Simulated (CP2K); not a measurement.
# CH5ClGaN (SMILES [CH3][Ga]([NH2])[Cl]): GFN2-xTB

Aim: the vertical electron affinity of CH5ClGaN at GFN2-xTB, from 2 runs. 

The results are computed with CP2K 2026.2.

1 further run of the same task is left out (it didn't finish).

### 1 The structure to begin with

CH5ClGaN has 9 atoms, charge 0, and is taken as a singlet. As SMILES, `[CH3][Ga]([NH2])[Cl]`. The shape comes from GFN2-xTB, which is rough for such elements, and wasn't checked as a minimum.

Bond lengths: C1–Ga2 2.026 Å, Ga2–N3 1.827 Å, Ga2–Cl4 2.089 Å, C1–H5 1.092 Å, C1–H6 1.092 Å, C1–H7 1.091 Å, N3–H8 1.011 Å, N3–H9 1.013 Å. Some angles: C1–Ga2–N3 123.1°, C1–Ga2–Cl4 123.0°, N3–Ga2–Cl4 113.8°, Ga2–C1–H5 109.3°, Ga2–C1–H6 110.3°, Ga2–C1–H7 110.6°, Ga2–N3–H8 125.9°, Ga2–N3–H9 123.0°, H5–C1–H6 108.5°, H5–C1–H7 109.5°.

### 2 A single-point energy at GFN2-xTB

Input file molecule.xyz:

```xyz
9

C      0.116600     1.374250    -0.788310
Ga     0.031760    -0.584090    -0.277070
N     -0.270750    -1.157690     1.430920
Cl     0.215160    -2.133090    -1.666810
H     -0.080680     1.477470    -1.857610
H      1.109000     1.777590    -0.578080
H     -0.618590     1.950760    -0.225260
H     -0.294690    -0.574380     2.255880
H     -0.207810    -2.130820     1.706360
```

Input file molecule.inp:

```
&GLOBAL
  PROJECT molecule
  RUN_TYPE ENERGY
  PRINT_LEVEL MEDIUM
&END GLOBAL

&FORCE_EVAL
  METHOD QUICKSTEP
  &DFT
    &QS
      METHOD XTB
      EPS_DEFAULT 1.0E-10
      &XTB
        GFN_TYPE TBLITE
        &TBLITE
          METHOD GFN2
        &END TBLITE
        CHECK_ATOMIC_CHARGES F
      &END XTB
    &END QS
    ! no periodic images
    &POISSON
      PERIODIC NONE
      POISSON_SOLVER ANALYTIC
    &END POISSON
    &SCF
      SCF_GUESS ATOMIC
      EPS_SCF 1.0E-07
      MAX_SCF 150
      ADDED_MOS 2
      &DIAGONALIZATION
        ALGORITHM STANDARD
      &END DIAGONALIZATION
      &MIXING
        METHOD DIRECT_P_MIXING
        ALPHA 0.4
      &END MIXING
    &END SCF
    ! extra output
    &PRINT
      &MOMENTS
        PERIODIC F
        REFERENCE COM
        MAX_MOMENT 1
      &END MOMENTS
      &MO ON
        ENERGIES T
        OCCUPATION_NUMBERS T
        NDIGITS 6
        &EACH
          QS_SCF 0
        &END EACH
        ADD_LAST NUMERIC
      &END MO
      &HIRSHFELD OFF
      &END HIRSHFELD
    &END PRINT
  &END DFT
  ! atoms, cell and kinds
  &SUBSYS
    ! vacuum box
    &CELL
      ABC 9.7 12.1 12.1
      PERIODIC NONE
    &END CELL
    &TOPOLOGY
      COORD_FILE_NAME molecule.xyz
      COORD_FILE_FORMAT XYZ
      &CENTER_COORDINATES
      &END CENTER_COORDINATES
    &END TOPOLOGY
  &END SUBSYS
&END FORCE_EVAL
```

Command:

```
OMP_NUM_THREADS=1 cp2k.psmp molecule.inp > molecule.out
```

The program printed:

```text
CP2K| version string:                                       CP2K version 2026.2
[...]
 GLOBAL| Method name                                                        CP2K
[...]
 GLOBAL| Run type                                                         ENERGY
[...]
                             - Atoms:                                          9
[...]
                             - Spherical basis functions:                     31
[...]
 Number of electrons:                                                         24
[...]
  *** SCF run converged in    20 steps ***
[...]
  Fermi energy:                                                -0.27619780676688
[...]
 TB_DIPOLE| Moment [Debye]         -0.02452201       1.87147429       1.39823949
 TB_DIPOLE| Derivative [a.u.]       0.00000000       0.00000000       0.00000000
[...]
 ENERGY| Total FORCE_EVAL ( QS ) energy [hartree]            -13.416097861110776
[...]
```

Run time: 1.3 s. Hardware: 1 thread of AMD EPYC 7R43 (Zen 3), shared host; peak memory 0.18 GiB.

### 3 The doublet anion at the same level

molecule.xyz is that of step 2.

Input file calc.inp:

```
&GLOBAL
    PROJECT calc
    RUN_TYPE ENERGY
    PRINT_LEVEL MEDIUM
&END GLOBAL

&FORCE_EVAL
    METHOD QS
    &DFT
        CHARGE -1
        MULTIPLICITY 2
        UNRESTRICTED_KOHN_SHAM T
        &QS
            METHOD XTB
            EPS_DEFAULT 1.0E-10
            &XTB
                GFN_TYPE TBLITE
                &TBLITE
                    METHOD GFN2
                &END TBLITE
                CHECK_ATOMIC_CHARGES F
            &END XTB
        &END QS
        ! no periodic images
        &POISSON
            PERIODIC NONE
            POISSON_SOLVER ANALYTIC
        &END POISSON
        ! self-consistent field
        &SCF
            SCF_GUESS ATOMIC
            EPS_SCF 1.0E-07
            MAX_SCF 150
            ADDED_MOS 8
            &DIAGONALIZATION
                ALGORITHM STANDARD
            &END DIAGONALIZATION
            &MIXING
                METHOD DIRECT_P_MIXING
                ALPHA 0.4
            &END MIXING
            &SMEAR ON
                METHOD FERMI_DIRAC
                ELECTRONIC_TEMPERATURE [K] 300
            &END SMEAR
        &END SCF
        ! extra output
        &PRINT
            &MOMENTS
                PERIODIC F
                REFERENCE COM
                MAX_MOMENT 1
            &END MOMENTS
            &MO ON
                ENERGIES T
                OCCUPATION_NUMBERS T
                NDIGITS 6
                &EACH
                    QS_SCF 0
                &END EACH
                ADD_LAST NUMERIC
            &END MO
            &HIRSHFELD OFF
            &END HIRSHFELD
        &END PRINT
    &END DFT
    &SUBSYS
        ! box in angstrom
        &CELL
            ABC [angstrom] 9.7 12.1 12.1
            PERIODIC NONE
        &END CELL
        &TOPOLOGY
            COORD_FILE_NAME molecule.xyz
            COORD_FILE_FORMAT XYZ
            &CENTER_COORDINATES
            &END CENTER_COORDINATES
        &END TOPOLOGY
    &END SUBSYS
&END FORCE_EVAL
```

Command:

```
OMP_NUM_THREADS=1 cp2k.psmp -i calc.inp -o calc.out
```

The program printed:

```text
CP2K| version string:                                       CP2K version 2026.2
[...]
 GLOBAL| Method name                                                        CP2K
[...]
 GLOBAL| Run type                                                         ENERGY
[...]
                             - Atoms:                                          9
[...]
                             - Spherical basis functions:                     31
[...]
 Number of electrons:                                                         13
[...]
  *** SCF run converged in    18 steps ***
[...]
  Fermi energy:                                                -0.03428812611240
[...]
 TB_DIPOLE| Moment [Debye]          0.05085618      -0.52279600       0.51917753
 TB_DIPOLE| Derivative [a.u.]       0.00000000       0.00000000       0.00000000
[...]
 ENERGY| Total FORCE_EVAL ( QS ) energy [hartree]            -13.557892211175231
[...]
```

Run time: 1.6 s. Hardware: 1 thread of AMD EPYC 7R43 (Zen 3), shared host; peak memory 0.18 GiB.

### 4 Results

Level: GFN2-xTB.

```
                                                   quantity         value
                             singlet CH5ClGaN: total energy  -13.41610 Eh
singlet CH5ClGaN: dipole moment (from atomic charges alone)        2.34 D
                              singlet CH5ClGaN: HOMO energy     -10.61 eV
                              singlet CH5ClGaN: LUMO energy      -6.62 eV
                            singlet CH5ClGaN: HOMO–LUMO gap       3.99 eV
                                doublet anion: total energy  -13.55789 Eh
          doublet anion: HOMO energy (highest over α and β)      -1.09 eV
           doublet anion: LUMO energy (lowest over α and β)      -0.78 eV
          vertical electron affinity (to the doublet anion)      3.858 eV
```

In words: At fixed nuclei the extra electron is bound by 3.86 eV (89 kcal/mol). A minimal valence basis can't be trusted even for the sign of an electron affinity. No empirical shift is applied, and without it xTB methods put this difference several eV too high. The dipole (singlet CH5ClGaN) comes from point charges on the atoms alone, without atomic dipoles, so it is partial.
